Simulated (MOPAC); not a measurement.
**PM7-HH run of NbH2O3F (SMILES [O]=[Nb]([OH])([OH])[F])**

What is the adiabatic ionisation energy of NbH2O3F at PM7-HH? 

Program for the calculation: MOPAC 23.2.5.

2 further runs of the same task are left out: 2 set aside as unsound or not needed.

## 1. The system as given

The species is NbH2O3F (7 atoms), meant as a singlet with charge 0. SMILES: `[O]=[Nb]([OH])([OH])[F]`. All atoms were displaced at random from a relaxed shape. The run starts from this shape.

Bond lengths: O1–Nb2 1.701 Å, Nb2–O3 1.898 Å, Nb2–O4 1.883 Å, Nb2–F5 1.865 Å, O3–H6 0.961 Å, O4–H7 0.957 Å. Angles: O1–Nb2–O3 108.0°, O1–Nb2–O4 108.7°, O1–Nb2–F5 108.8°, O3–Nb2–O4 110.3°, O3–Nb2–F5 110.0°, O4–Nb2–F5 110.9°, Nb2–O3–H6 130.1°, Nb2–O4–H7 129.7°.

## 2. A geometry optimisation at PM7-HH

mol.mop reads:

```
GNORM=0.02 CHARGE=0 EF GRADIENTS MULLIK DISP CYCLES=300 SINGLET PM7-HH AUX(PRECISION=6) THREADS=1
FH2NbO3

O -1.399141 1 -1.078859 1 0.093534 1
Nb -0.279625 1 0.201936 1 0.103867 1
O 1.121527 1 -0.254573 1 1.300749 1
O 0.396556 1 0.427946 1 -1.638950 1
F -1.141162 1 1.748220 1 0.690097 1
H 1.251929 1 -1.048862 1 1.826464 1
H 0.181068 1 -0.042662 1 -2.444423 1
```

Command:

```sh
$ mopac mol.mop
```

mol.out:

```text
MOPAC v23.2.5
PM7-HH CALCULATION RESULTS
[...]
 *  GNORM      - EXIT WHEN GRADIENT NORM DROPS BELOW 0.020
[...]
           Empirical Formula: H2 O3 Nb F  =     7 atoms
      MOLECULAR POINT GROUP   :   C1
[...]
 CYCLE:     1 TIME:   0.000 TIME LEFT:  2.00D  GRAD.:   127.189 HEAT: -248.6204
[...]
 CYCLE:    39 TIME:   0.000 TIME LEFT:  2.00D  GRAD.:     0.020 HEAT: -256.8083
[...]
     SCF FIELD WAS ACHIEVED
[...]
                              SUM =       -256.80825 KCAL/MOL = FINAL HEAT OF FORMATION
          TOTAL ENERGY            =      -1518.21476 EV
          ELECTRONIC ENERGY       =      -3686.95712 EV
          CORE-CORE REPULSION     =       2168.74236 EV
          COSMO AREA              =        146.48 SQUARE ANGSTROMS
          COSMO VOLUME            =        159.55 CUBIC ANGSTROMS
          GRADIENT NORM           =          0.01976          =       0.00747 PER ATOM
          IONIZATION POTENTIAL    =         11.487698 EV
          HOMO LUMO ENERGIES (EV) =        -11.488  0.652
          NO. OF FILLED LEVELS    =         16
          MOLECULAR WEIGHT        =        161.9188         POINT GROUP:  Cs
[...]
                             CARTESIAN COORDINATES
   1    O       -1.379433095    -0.946939223     0.117623894
   2   Nb       -0.182085478     0.309883521     0.112031431
   3    O        1.082161397    -0.401530753     1.331001991
   4    O        0.324787062     0.306169812    -1.713637948
   5    F       -1.308413842     1.632497021     0.699884919
   6    H        1.358852632    -1.069794684     1.944203359
   7    H        0.228076789    -0.010607441    -2.601984687
           Empirical Formula: H2 O3 Nb F  =     7 atoms
      MOLECULAR POINT GROUP   :   Cs
[...]
              NET ATOMIC CHARGES AND DIPOLE CONTRIBUTIONS
  ATOM NO.   TYPE          CHARGE      No. of ELECS.   s-Pop       p-Pop       d-Pop
    1          O          -0.281138        6.2811     1.85362     4.42751
    2         Nb           1.256385        3.7436     0.75335     0.00868     2.98158
    3          O          -0.686797        6.6868     1.71218     4.97462
    4          O          -0.686973        6.6870     1.71193     4.97505
    5          F          -0.379769        7.3798     1.94707     5.43270
    6          H           0.389110        0.6109     0.61089
    7          H           0.389182        0.6108     0.61082
 DIPOLE           X         Y         Z       TOTAL
 POINT-CHG.     1.475    -1.534    -0.726     2.249
 HYBRID         0.152    -0.127    -0.068     0.209
 SUM            1.627    -1.661    -0.794     2.457
[...]
 * JOB ENDED NORMALLY *
[...]
```

It took 0.16 s on 1 thread of Arm Neoverse N1, shared host.

Step by step:

```
step  energy from the first frame kept (eV)  largest force (eV/Å)
   0                                 0.0000                4.4248
   2                                -0.1471                1.5172
   4                                -0.2238                0.9720
   6                                -0.2802                0.6455
   8                                -0.3477                0.3737
  10                                -0.3537                0.1289
  12                                -0.3542                0.0305
  14                                -0.3547                0.0244
  16                                -0.3549                0.0138
  18                                -0.3549                0.0093
  20                                -0.3550                0.0144
  22                                -0.3550                0.0063
  24                                -0.3550                0.0053
  26                                -0.3550                0.0023
  28                                -0.3550                0.0063
  30                                -0.3551                0.0011
  32                                -0.3551                0.0009
  34                                -0.3551                0.0006
  36                                -0.3551                0.0006
  38                                -0.3551                0.0005
```

After the run. Bond lengths: O1–Nb2 1.736 Å, Nb2–O3 1.895 Å, Nb2–O4 1.895 Å, Nb2–F5 1.834 Å, O3–H6 0.948 Å, O4–H7 0.948 Å. Angles: O1–Nb2–O3 100.7°, O1–Nb2–O4 100.7°, O1–Nb2–F5 95.6°, O3–Nb2–O4 116.1°, O3–Nb2–F5 118.3°, O4–Nb2–F5 118.3°, Nb2–O3–H6 151.1°, Nb2–O4–H7 151.2°.

## 3. The doublet cation: a structure relaxation at PM7-HH

mol.mop reads:

```
PM7-HH CYCLES=300 DOUBLET CHARGE=1 DISP GNORM=0.05 AUX(PRECISION=9) THREADS=1
FH2NbO3 optimise

O     -1.379433 1    -0.946939 1     0.117624 1
Nb    -0.182085 1     0.309884 1     0.112031 1
O      1.082161 1    -0.401531 1     1.331002 1
O      0.324787 1     0.306170 1    -1.713638 1
F     -1.308414 1     1.632497 1     0.699885 1
H      1.358853 1    -1.069795 1     1.944203 1
H      0.228077 1    -0.010607 1    -2.601985 1
```

Command:

```sh
$ mopac mol.mop
```

mol.out:

```text
MOPAC v23.2.5
PM7-HH CALCULATION RESULTS
[...]
 *  GNORM      - EXIT WHEN GRADIENT NORM DROPS BELOW 0.050
[...]
           Empirical Formula: H2 O3 Nb F  =     7 atoms
      MOLECULAR POINT GROUP   :   Cs
[...]
 CYCLE:     1 TIME:   0.016 TIME LEFT:  2.00D  GRAD.:   188.850 HEAT: -3.205475
[...]
 CYCLE:    49 TIME:   0.008 TIME LEFT:  2.00D  GRAD.:     0.038 HEAT: -19.45793
[...]
     SCF FIELD WAS ACHIEVED
[...]
                              SUM =        -19.45794 KCAL/MOL = FINAL HEAT OF FORMATION
          TOTAL ENERGY            =      -1507.92251 EV
          ELECTRONIC ENERGY       =      -3691.54905 EV
          CORE-CORE REPULSION     =       2183.62654 EV
          COSMO AREA              =        144.47 SQUARE ANGSTROMS
          COSMO VOLUME            =        157.29 CUBIC ANGSTROMS
          GRADIENT NORM           =          0.03804          =       0.01438 PER ATOM
          IONIZATION POTENTIAL    =         16.706486 EV
          ALPHA SOMO LUMO (EV)    =        -17.912 -5.569
          BETA  SOMO LUMO (EV)    =        -16.706 -9.268
          NO. OF ALPHA ELECTRONS  =         16
          NO. OF BETA  ELECTRONS  =         15
          MOLECULAR WEIGHT        =        161.9188         POINT GROUP:  Cs
[...]
                             CARTESIAN COORDINATES
   1    O       -1.357111797    -1.009688603     0.098116244
   2   Nb       -0.100925325     0.318953405     0.093846642
   3    O        0.897135468    -0.445724278     1.448216483
   4    O        0.103611290     0.294948127    -1.742659221
   5    F       -1.233589224     1.590441148     0.670779893
   6    H        1.592488640    -0.804456905     2.042165303
   7    H        0.419834226     0.290363873    -2.672655564
           Empirical Formula: H2 O3 Nb F  =     7 atoms
      MOLECULAR POINT GROUP   :   Cs
[...]
              NET ATOMIC CHARGES AND DIPOLE CONTRIBUTIONS
  ATOM NO.   TYPE          CHARGE      No. of ELECS.   s-Pop       p-Pop       d-Pop
    1          O           0.119316        5.8807     1.89903     3.98165
    2         Nb           1.369327        3.6307     0.70937     0.00892     2.91238
    3          O          -0.571694        6.5717     1.71552     4.85618
    4          O          -0.571795        6.5718     1.71547     4.85632
    5          F          -0.251776        7.2518     1.94367     5.30811
    6          H           0.453310        0.5467     0.54669
    7          H           0.453313        0.5467     0.54669
 DIPOLE           X         Y         Z       TOTAL
 POINT-CHG.     2.766    -2.319    -1.226     3.812
 HYBRID         0.465     0.057    -0.103     0.480
 SUM            3.231    -2.262    -1.328     4.162
[...]
                    (S**2)  =    0.779545
[...]
 * JOB ENDED NORMALLY *
[...]
```

Run time: 0.24 s. Hardware: 1 thread of Arm Neoverse N1, shared host.

Step by step:

```
step  energy from the first frame kept (eV)  largest force (eV/Å)
   0                                 0.0000                5.9093
   2                                -0.3147                3.4556
   4                                -0.5165                0.6769
   6                                -0.6317                1.0097
   8                                -0.6558                0.4680
  10                                -0.6678                0.3022
  12                                -0.6933                0.3485
  14                                -0.6975                0.0793
  16                                -0.6987                0.0529
  18                                -0.6994                0.0666
  20                                -0.7007                0.0886
  22                                -0.7036                0.0685
  24                                -0.7045                0.0332
  26                                -0.7046                0.0109
  28                                -0.7046                0.0081
  30                                -0.7047                0.0121
  32                                -0.7047                0.0084
  34                                -0.7047                0.0067
  36                                -0.7047                0.0085
  38                                -0.7048                0.0023
  40                                -0.7048                0.0039
  42                                -0.7048                0.0014
  44                                -0.7048                0.0015
  46                                -0.7048                0.0020
  48                                -0.7048                0.0011
```

After the run. Bond lengths: O1–Nb2 1.828 Å, Nb2–O3 1.848 Å, Nb2–O4 1.848 Å, Nb2–F5 1.798 Å, O3–H6 0.982 Å, O4–H7 0.982 Å. Angles: O1–Nb2–O3 93.9°, O1–Nb2–O4 94.0°, O1–Nb2–F5 94.6°, O3–Nb2–O4 131.5°, O3–Nb2–F5 113.4°, O4–Nb2–F5 113.4°, Nb2–O3–H6 167.6°, Nb2–O4–H7 167.6°.

## 4. Summary of results

At PM7-HH:

| quantity | value |
| --- | --- |
| run 1, PM7-HH: total energy at the end | -55.79336 Eh |
| run 1, PM7-HH: dipole moment | 2.46 D |
| run 1, PM7-HH: HOMO energy | -11.49 eV |
| run 1, PM7-HH: LUMO energy | 0.65 eV |
| run 1, PM7-HH: HOMO–LUMO gap | 12.14 eV |
| run 1, PM7-HH: dispersion energy | -1.37 kJ/mol |
| run 1, PM7-HH: heat of formation | -256.8 kcal/mol |
| doublet cation: total energy at the end | -55.41513 Eh |
| doublet cation: HOMO energy (over α and β) | -16.71 eV |
| doublet cation: LUMO energy (over α and β) | -9.27 eV |
| doublet cation: dispersion energy | -1.35 kJ/mol |
| doublet cation: heat of formation | -19.5 kcal/mol |
| doublet cation: ⟨S²⟩ | 0.780 |
| adiabatic ionisation energy (to the doublet cation, no zero-point term) | 10.292 eV |

**Reading.** The adiabatic ionisation energy (to the doublet cation, no zero-point term) is 10.29 eV (993 kJ/mol). The optimisation (run 1, PM7-HH) took 38 steps and changed the energy by -0.355 eV. Mulliken charges (run 1, PM7-HH) run from -0.75 on O4 to +1.37 on Nb2. The optimisation (doublet cation) took 48 steps and changed the energy by -0.705 eV.
